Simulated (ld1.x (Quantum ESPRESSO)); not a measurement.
**Pseudopotential generation for gallium: TM, PBEsol**

Aim: build the potential from the settings below, then test how well it stands in for the atom: other configurations, scattering, ghost states and the plane-wave cutoff that it needs.

Program: ld1.x (Quantum ESPRESSO) 7.5. Reference atom: PBEsol, scalar-relativistic, spherical and spin-unpolarised. All values are calculated.

## 1. The design

Typed settings, in words:

```json
{"element": "gallium (Ga, Z = 31)", "type": "norm-conserving Troullier–Martins (Kleinman–Bylander form)", "frozen core": "[Ar]", "valence charge": "13", "reference configuration": "3d10 4s2 4p1", "partial waves": "4s (bound): rc 2.10 bohr; 4p (bound): rc 2.00 bohr; 4f channel at -0.05 Ry: rc 2.25 bohr; 3d (bound): rc 0.90 bohr", "local potential": "the d channel", "core correction": "Bessel-smoothed model core, default radius (core density twice the valence density)"}
```

The outer shells as boxes (Hund's rule for the drawing; the calculation is spin-unpolarised):

```
[Ar] core
3d [↑↓][↑↓][↑↓][↑↓][↑↓]
4s [↑↓]
4p [↑ ][  ][  ]
```

An earlier all-electron run gives the scale for the radii.

All-electron outer shells of the reference configuration (PBEsol, scalar-relativistic, ld1.x):

```csv
shell,level (eV),outermost node (bohr),outermost maximum (bohr)
3s,-147.78,0.27,0.56
3p,-98.68,0.24,0.56
3d,-19.16,–,0.53
4s,-8.96,0.81,1.90
4p,-2.57,0.87,2.53
```

## 2. The generation run

Ga.in reads:

```
 &input
   title='Ga', zed=31., rel=1, dft='PBESOL', iswitch=3,
   config='[Ar] 3d10 4s2 4p1 4f-2',
   nld=4, rlderiv=2.45, eminld=-3.0, emaxld=5.0, deld=0.02
 /
 &inputp
   pseudotype=2, tm=.true., lloc=2,
   nlcc=.true., new_core_ps=.true.,
   file_pseudopw='Ga.UPF', file_wfcaegen='ae.wfc', file_wfcncgen='nc.wfc', file_beta='beta', file_chi='chi'
 /
4
4S  1  0   2.00   0.00  2.10  2.10  0.0
4P  2  1   1.00   0.00  2.00  2.00  0.0
4F  4  3  -2.00  -0.05  2.25  2.25  0.0
3D  3  2  10.00   0.00  0.90  0.90  0.0
 &test
   configts(1)='3d10 4s2 4p1'
 /
```

Launch:

```sh
ld1.x < Ga.in > Ga.out
```

What the program wrote to Ga.out (without the banner and most projector matrices):

```text
     Program LD1 v.7.5
     --------------------------- All-electron run ----------------------------

     Ga
     scalar relativistic calculation

     atomic number is 31.00
     dft =PBESOL   lsd =0 sic =0 latt =0  beta=0.20 tr2=1.0E-14
     Exchange-correlation= PBESOL
                           (   1   4  10   8   0   0   0)
     mesh =1205 r(mesh) = 101.09016 a.u. xmin = -7.00 dx = 0.01250
     1 Ry =  13.60569312 eV, c = 137.03599908

     n l     nl                  e(Ry)          e(Ha)          e(eV)
     1 0     1S 1( 2.00)      -751.2393      -375.6196    -10221.1308
     2 0     2S 1( 2.00)       -92.6973       -46.3486     -1261.2108
     2 1     2P 1( 6.00)       -80.7184       -40.3592     -1098.2298
     3 0     3S 1( 2.00)       -10.8614        -5.4307      -147.7773
     3 1     3P 1( 6.00)        -7.2530        -3.6265       -98.6819
     3 2     3D 1(10.00)        -1.4084        -0.7042       -19.1618
     4 0     4S 1( 2.00)        -0.6587        -0.3294        -8.9623
     4 1     4P 1( 1.00)        -0.1889        -0.0945        -2.5706

     final scf error:  5.8E-15 reached in  29 iterations

     Etot =   -3884.919876 Ry,   -1942.459938 Ha,  -52857.027641 eV

     Ekin =    3950.569792 Ry,    1975.284896 Ha,   53750.240245 eV
     Encl =   -9365.519737 Ry,   -4682.759868 Ha, -127424.387475 eV
     Eh   =    1677.958912 Ry,     838.979456 Ha,   22829.794027 eV
     Exc  =    -147.928843 Ry,     -73.964421 Ha,   -2012.674438 eV

     normalization and overlap integrals

     s(1S/1S) =  1.000000  <r> =   0.0486  <r2> =    0.0032  r(max) =   0.0319
     s(2S/2S) =  1.000000  <r> =   0.2180  <r2> =    0.0561  r(max) =   0.1833
     s(2P/2P) =  1.000000  <r> =   0.1908  <r2> =    0.0446  r(max) =   0.1464
     s(3S/3S) =  1.000000  <r> =   0.6523  <r2> =    0.4915  r(max) =   0.5647
     s(3P/3P) =  1.000000  <r> =   0.6795  <r2> =    0.5450  r(max) =   0.5647
     s(3D/3D) =  1.000000  <r> =   0.8108  <r2> =    0.8637  r(max) =   0.5305
     s(4S/4S) =  1.000000  <r> =   2.3400  <r2> =    6.3737  r(max) =   1.8984
     s(4P/4P) =  1.000000  <r> =   3.3910  <r2> =   13.9148  r(max) =   2.5307

     ------------------------ End of All-electron run ------------------------

     --------------------- Generating NC pseudopotential ---------------------

      Generating local pot.: lloc=2, matching radius rcloc =   0.9000

      Computing core charge for nlcc:

       r > 0.31 : true rho core
      Core charge pseudized with two Bessel functions
      Integrated core pseudo-charge :  14.62

      Wfc   4S  rcut= 2.098  Using Troullier-Martins method

      Wfc   4P  rcut= 1.996  Using Troullier-Martins method

      Wfc   4F  rcut= 2.261  Using Troullier-Martins method

     ------------------- End of pseudopotential generation -------------------

     [... the all-electron block is printed once more ...]


     Computing logarithmic derivative in   2.45293
     Computing logarithmic derivative in   2.45293
     Computing the partial wave expansion
     R is outside the sphere for l=    0 j= 0.00
     R is outside the sphere for l=    1 j= 0.00
       no projector for channel:   2
     R is outside the sphere for l=    3 j= 0.00

     ---------------------- Testing the pseudopotential ----------------------

     Ga
     scalar relativistic calculation

     atomic number is 31.00   valence charge is 13.00
     dft =PBESOL   lsd =0 sic =0 latt =0  beta=0.20 tr2=1.0E-14
     mesh =1205 r(mesh) = 101.09016 xmin = -7.00 dx = 0.01250

     n l     nl             e AE (Ry)        e PS (Ry)    De AE-PS (Ry)
     3 2     3D   1(10.00)       -1.40837       -1.40839        0.00002
     1 0     4S   1( 2.00)       -0.65871       -0.65872        0.00000
     2 1     4P   1( 1.00)       -0.18894       -0.18894       -0.00000

     eps = 8.5E-15  iter = 20

     Etot =   -3884.919876 Ry,   -1942.459938 Ha,  -52857.027641 eV
     Etotps =  -214.867466 Ry,    -107.433733 Ha,   -2923.420800 eV

     Ekin =     229.385919 Ry,     114.692960 Ha,    3120.954422 eV
     Encl =    -500.953029 Ry,    -250.476514 Ha,   -6815.813177 eV
     Ehrt =     143.585691 Ry,      71.792846 Ha,    1953.582851 eV
     Ecxc =     -88.788761 Ry,     -44.394381 Ha,   -1208.032639 eV
     (Ecc =     -59.008428 Ry,     -29.504214 Ha,    -802.850561 eV)
     Epseu=       1.902714 Ry,       0.951357 Ha,      25.887742 eV

     ---------------------- End of pseudopotential test ----------------------
```

Wall time 1.6 s (1 thread of Neoverse-V1, shared host). This counts the later configuration tests of the new file too.

All-electron and pseudo partial waves u(r) = r·R(r), from the program's wave files:

| r (bohr) | 4s AE | 4s PS | 4p AE | 4p PS |
| --- | --- | --- | --- | --- |
| 0.113 | 0.1614 | 0.0258 | 0.1242 | 0.0025 |
| 0.225 | 0.0832 | 0.0525 | 0.0134 | 0.0098 |
| 0.338 | -0.1785 | 0.0817 | -0.1353 | 0.0220 |
| 0.450 | -0.3081 | 0.1141 | -0.2042 | 0.0392 |
| 0.563 | -0.2879 | 0.1515 | -0.1964 | 0.0614 |
| 0.675 | -0.1764 | 0.1944 | -0.1409 | 0.0885 |
| 0.788 | -0.0255 | 0.2445 | -0.0619 | 0.1207 |
| 0.900 | 0.1291 | 0.3011 | 0.0238 | 0.1573 |
| 1.013 | 0.2725 | 0.3645 | 0.1087 | 0.1983 |
| 1.125 | 0.3944 | 0.4317 | 0.1868 | 0.2421 |
| 1.238 | 0.4947 | 0.5002 | 0.2575 | 0.2881 |
| 1.350 | 0.5722 | 0.5644 | 0.3189 | 0.3339 |
| 1.463 | 0.6305 | 0.6206 | 0.3723 | 0.3784 |
| 1.575 | 0.6709 | 0.6640 | 0.4172 | 0.4191 |
| 1.688 | 0.6967 | 0.6935 | 0.4549 | 0.4554 |
| 1.800 | 0.7100 | 0.7090 | 0.4856 | 0.4857 |
| 1.913 | 0.7130 | 0.7129 | 0.5105 | 0.5105 |
| 2.025 | 0.7078 | 0.7078 | 0.5297 | 0.5297 |
| 2.138 | 0.6957 | 0.6957 | 0.5442 | 0.5442 |
| 2.250 | 0.6786 | 0.6786 | 0.5543 | 0.5543 |
| 2.363 | 0.6573 | 0.6573 | 0.5606 | 0.5606 |
| 2.475 | 0.6332 | 0.6332 | 0.5636 | 0.5636 |
| 2.588 | 0.6068 | 0.6068 | 0.5637 | 0.5637 |
| 2.700 | 0.5792 | 0.5792 | 0.5613 | 0.5613 |
| 2.813 | 0.5506 | 0.5506 | 0.5567 | 0.5567 |
| 2.925 | 0.5219 | 0.5219 | 0.5503 | 0.5503 |

## 3. Transferability test

Ga.test.in reads:

```
 &input
   title='Ga', zed=31., rel=1, dft='PBESOL', iswitch=2,
   config='[Ar] 3d10 4s2 4p1 4f-2'
 /
 &test
   file_pseudo='Ga.UPF', nconf=8,
   configts(1)='3d10 4s2 4p1',
   configts(2)='3d10 4s2 4p0',
   configts(3)='3d10 4s1 4p0',
   configts(4)='3d10 4s0 4p0',
   configts(5)='3d10 4s1 4p2',
   configts(6)='3d9 4s2 4p2',
   configts(7)='3d10 4s1 4p1',
   configts(8)='3d10 4s0 4p3'
 /
```

Launch:

```sh
ld1.x < Ga.test.in > Ga.test.out
```

Ga.test.out, the pseudopotential blocks, each with the warnings that came before it:

```text
     ---------------------- Testing the pseudopotential ----------------------

     Ga
     scalar relativistic calculation

     atomic number is 31.00   valence charge is 13.00
     dft =PBESOL   lsd =0 sic =0 latt =0  beta=0.20 tr2=1.0E-14
     mesh =1205 r(mesh) = 101.09016 xmin = -7.00 dx = 0.01250

     n l     nl             e AE (Ry)        e PS (Ry)    De AE-PS (Ry)
     3 2     3D   1(10.00)       -1.40837       -1.40839        0.00002
     1 0     4S   1( 2.00)       -0.65871       -0.65872        0.00000
     2 1     4P   1( 1.00)       -0.18894       -0.18894       -0.00000

     eps = 5.9E-15  iter = 20

     Etot =   -3884.919876 Ry,   -1942.459938 Ha,  -52857.027641 eV
     Etotps =  -214.867466 Ry,    -107.433733 Ha,   -2923.420798 eV

     Ekin =     229.385919 Ry,     114.692960 Ha,    3120.954421 eV
     Encl =    -500.953028 Ry,    -250.476514 Ha,   -6815.813174 eV
     Ehrt =     143.585691 Ry,      71.792846 Ha,    1953.582852 eV
     Ecxc =     -88.788761 Ry,     -44.394381 Ha,   -1208.032639 eV
     (Ecc =     -59.008428 Ry,     -29.504214 Ha,    -802.850561 eV)
     Epseu=       1.902714 Ry,       0.951357 Ha,      25.887743 eV

     ---------------------- End of pseudopotential test ----------------------

     ---------------------- Testing the pseudopotential ----------------------

     Ga
     [...]
     n l     nl             e AE (Ry)        e PS (Ry)    De AE-PS (Ry)
     3 2     3D   1(10.00)       -2.01811       -2.01290       -0.00521  !
     1 0     4S   1( 2.00)       -1.20258       -1.20246       -0.00011
     2 1     4P   1( 0.00)       -0.66527       -0.66536        0.00009

     eps = 2.1E-16  iter = 14

     Etot =   -3884.502444 Ry,   -1942.251222 Ha,  -52851.348190 eV
     Etotps =  -214.449970 Ry,    -107.224985 Ha,   -2917.740487 eV
     dEtot_ae =       0.417432 Ry
     dEtot_ps =       0.417495 Ry,   Delta E=      -0.000063 Ry

     [...]
     ---------------------- End of pseudopotential test ----------------------

     ---------------------- Testing the pseudopotential ----------------------

     Ga
     [...]
     n l     nl             e AE (Ry)        e PS (Ry)    De AE-PS (Ry)
     3 2     3D   1(10.00)       -2.89489       -2.88293       -0.01196  !
     1 0     4S   1( 1.00)       -1.91329       -1.91504        0.00174
     2 1     4P   1( 0.00)       -1.29739       -1.29867        0.00128

     eps = 8.0E-15  iter = 19

     Etot =   -3882.949002 Ry,   -1941.474501 Ha,  -52830.212540 eV
     Etotps =  -212.895855 Ry,    -106.447928 Ha,   -2896.595672 eV
     dEtot_ae =       1.970874 Ry
     dEtot_ps =       1.971610 Ry,   Delta E=      -0.000737 Ry

     [...]
     ---------------------- End of pseudopotential test ----------------------

     Warning: n=2, l=1 expected 0 nodes, found 1
     ---------------------- Testing the pseudopotential ----------------------

     Ga
     [...]
     n l     nl             e AE (Ry)        e PS (Ry)    De AE-PS (Ry)
     3 2     3D   1(10.00)       -3.85556       -3.84367       -0.01189  !
     1 0     4S   1( 0.00)       -2.66820       -2.67902        0.01082  !
     2 1     4P   1( 0.00)       -1.97821       -1.97821        0.00000

     eps = 8.1E-15  iter = 14

     Etot =   -3880.661650 Ry,   -1940.330825 Ha,  -52799.091522 eV
     Etotps =  -210.602969 Ry,    -105.301484 Ha,   -2865.399363 eV
     dEtot_ae =       4.258226 Ry
     dEtot_ps =       4.264497 Ry,   Delta E=      -0.006271 Ry

     [...]
     ---------------------- End of pseudopotential test ----------------------

     ---------------------- Testing the pseudopotential ----------------------

     Ga
     [...]
     n l     nl             e AE (Ry)        e PS (Ry)    De AE-PS (Ry)
     3 2     3D   1(10.00)       -1.54684       -1.54703        0.00019
     1 0     4S   1( 1.00)       -0.73917       -0.73947        0.00030
     2 1     4P   1( 2.00)       -0.24653       -0.24641       -0.00012

     eps = 8.0E-15  iter = 18

     Etot =   -3884.438386 Ry,   -1942.219193 Ha,  -52850.476640 eV
     Etotps =  -214.385744 Ry,    -107.192872 Ha,   -2916.866638 eV
     dEtot_ae =       0.481490 Ry
     dEtot_ps =       0.481722 Ry,   Delta E=      -0.000232 Ry

     [...]
     ---------------------- End of pseudopotential test ----------------------

     Warning: n=1, l=0 expected 0 nodes, found 1
     ---------------------- Testing the pseudopotential ----------------------

     Ga
     [...]
     n l     nl             e AE (Ry)        e PS (Ry)    De AE-PS (Ry)
     3 2     3D   1( 9.00)       -2.06276       -2.09983        0.03708  !
     1 0     4S   1( 2.00)       -0.83508       -0.83416       -0.00092
     2 1     4P   1( 2.00)       -0.28580       -0.28150       -0.00430

     eps = 3.8E-15  iter = 19

     Etot =   -3883.426295 Ry,   -1941.713147 Ha,  -52836.706433 eV
     Etotps =  -213.354364 Ry,    -106.677182 Ha,   -2902.834005 eV
     dEtot_ae =       1.493581 Ry
     dEtot_ps =       1.513101 Ry,   Delta E=      -0.019520 Ry

     [...]
     ---------------------- End of pseudopotential test ----------------------

     ---------------------- Testing the pseudopotential ----------------------

     Ga
     [...]
     n l     nl             e AE (Ry)        e PS (Ry)    De AE-PS (Ry)
     3 2     3D   1(10.00)       -2.15171       -2.14755       -0.00416
     1 0     4S   1( 1.00)       -1.28250       -1.28285        0.00035
     2 1     4P   1( 1.00)       -0.73138       -0.73135       -0.00003

     eps = 1.9E-15  iter = 14

     Etot =   -3883.958198 Ry,   -1941.979099 Ha,  -52843.943342 eV
     Etotps =  -213.905616 Ry,    -106.952808 Ha,   -2910.334173 eV
     dEtot_ae =       0.961678 Ry
     dEtot_ps =       0.961849 Ry,   Delta E=      -0.000171 Ry

     [...]
     ---------------------- End of pseudopotential test ----------------------

     ---------------------- Testing the pseudopotential ----------------------

     Ga
     [...]
     n l     nl             e AE (Ry)        e PS (Ry)    De AE-PS (Ry)
     3 2     3D   1(10.00)       -1.67167       -1.67378        0.00211
     1 0     4S   1( 0.00)       -0.80807       -0.80903        0.00096
     2 1     4P   1( 3.00)       -0.29572       -0.29557       -0.00016

     eps = 3.0E-15  iter = 21

     Etot =   -3883.935722 Ry,   -1941.967861 Ha,  -52843.637543 eV
     Etotps =  -213.882295 Ry,    -106.941148 Ha,   -2910.016873 eV
     dEtot_ae =       0.984154 Ry
     dEtot_ps =       0.985170 Ry,   Delta E=      -0.001016 Ry

     [...]
     ---------------------- End of pseudopotential test ----------------------
```

Energies count from the reference configuration 3d10 4s2 4p1; the error is all-electron less pseudo. A star marks tests that logged a warning.

```csv
valence configuration,charge,ΔE all-electron (eV),error AE − PS (meV)
3d10 4s2 4p0,+1,5.679,-0.9
3d10 4s1 4p0,+2,26.815,-10
3d10 4s0 4p0 *,+3,57.936,-85
3d10 4s1 4p2,0,6.551,-3.2
3d9 4s2 4p2 *,0,20.321,-266
3d10 4s1 4p1,+1,13.084,-2.3
3d10 4s0 4p3,0,13.390,-14
```

## 4. Logarithmic derivatives

Taken from the files of the generation run. The phase is arctan(r·u′/u) with u = r·R, unwrapped, with energies in Ry. A pole is an energy at which the radial function vanishes at the test radius. The pseudo phase is shifted by a multiple of π to meet the all-electron one at the reference energy. Levels narrower than the energy grid can be missing from the poles. The last column is the largest difference on the grid between −1 and +1 Ry.

```tsv
channel	radius (bohr)	reference (Ry)	poles AE	poles PS	window around the reference with phases within 0.05 rad (Ry)	largest difference near zero (rad)
s	2.45	-0.66	0.81	0.71, 2.94	below 1.4	0.018
p	2.45	-0.19	1.99	1.90	below 3.4	0.006
d	2.45	-1.41	-1.36, 4.10	-1.36, 4.17	the whole range	0.007
f	2.45	-0.05	none	4.33	below 4.2	0.000
```

Phases (rad) along the scan:

| E (Ry) | s AE | s PS | d AE | d PS |
| --- | --- | --- | --- | --- |
| -3.00 | 1.268 | 1.267 | 1.339 | 1.339 |
| -2.52 | 1.216 | 1.215 | 1.316 | 1.316 |
| -2.04 | 1.129 | 1.126 | 1.277 | 1.277 |
| -1.56 | 0.943 | 0.939 | 1.071 | 1.071 |
| -1.08 | 0.381 | 0.377 | -1.808 | -1.808 |
| -0.60 | -0.813 | -0.813 | -1.897 | -1.896 |
| -0.12 | -1.308 | -1.312 | -1.982 | -1.981 |
| 0.36 | -1.483 | -1.492 | -2.115 | -2.113 |
| 0.84 | -1.576 | -1.594 | -2.390 | -2.383 |
| 1.32 | -1.640 | -1.681 | -3.060 | -3.038 |
| 1.80 | -1.694 | -1.817 | -3.927 | -3.908 |
| 2.28 | -1.750 | -3.248 | -4.332 | -4.321 |
| 2.76 | -1.818 | -4.647 | -4.509 | -4.501 |
| 3.24 | -1.915 | -4.779 | -4.607 | -4.601 |
| 3.72 | -2.086 | -4.857 | -4.672 | -4.666 |
| 4.20 | -2.470 | -4.936 | -4.722 | -4.716 |
| 4.68 | -3.332 | -5.046 | -4.765 | -4.758 |

## 5. Cutoff and ghost test in a Bessel basis

This step uses the generator's waves and projectors in a separate script. Basis: spherical Bessel functions vanishing at 20 bohr, q² up to the cutoff; potential fixed at the reference.

All-electron valence levels (Ry): 4s -0.6587, 4p -0.1889, 3d -1.4084. The lowest levels of each channel (Ry) by cutoff; the last column sums, over occupied levels, occupation times the distance from the level at 400 Ry. A positive value at high cutoff is not a bound level.

| cutoff (Ry) | s #1 | s #2 | p #1 | p #2 | f #1 | d #1 | Σ f·Δε (mRy) |
| --- | --- | --- | --- | --- | --- | --- | --- |
| 8 | -0.6628 | -0.2090 | -0.1872 | 0.0265 | 0.1031 | 0.0497 | 14588.4 |
| 25 | -17.7763 | -0.6572 | -0.1890 | 0.0264 | 0.1031 | 0.0487 | 14572.0 |
| 50 | -32.4944 | -0.6587 | -7.4141 | -0.1889 | 0.1031 | 0.0460 | 14541.7 |
| 100 | -39.5245 | -0.6587 | -16.3147 | -0.1889 | 0.1031 | -0.3831 | 10250.8 |
| 180 | -40.8259 | -0.6587 | -18.7853 | -0.1889 | 0.1031 | -1.3133 | 948.9 |
| 300 | -40.8444 | -0.6587 | -18.9147 | -0.1889 | 0.1031 | -1.4080 | 1.4 |
| 400 | -40.8484 | -0.6587 | -18.9170 | -0.1889 | 0.1031 | -1.4082 | 0.0 |

The sum stays within 10 mRy from 300 Ry and within 1 mRy only somewhere over 300 Ry. The sum leaves out empty levels, which can need more. Ghost test: ghost states, bound below the all-electron valence or empty levels of the same l: s at -555.8 eV, p at -257.4 eV.

## 6. Outcome

| quantity | value |
| --- | --- |
| cutoffs for 10 and 1 mRy, occupied levels | 300 Ry and over 300 Ry |
| bound ghosts | s at -555.77 eV, p at -257.38 eV |
| largest test error (AE − PS) | -266 meV, for 3d9 4s2 4p2 (one of 2 tests with a warning) |
| largest phase difference near zero energy, channels read | 0.018 rad |

What this shows: A bound ghost (s, p) makes it unfit for use: electrons can fall into a state that the atom doesn't have. By total energies transferability is poor: the largest error is 266 meV on 20.3 eV, for 3d9 4s2 4p2. It counts as very hard, with 300 Ry needed at the looser tolerance. The tighter tolerance needs over 300 Ry, and converged work needs a cutoff nearer that. The slowest occupied level is 3d: taken alone it needs 300 Ry to come within 1 mRy, against 30 Ry for 4s. Near zero energy the phases of the channels with partial waves agree within 0.018 rad.
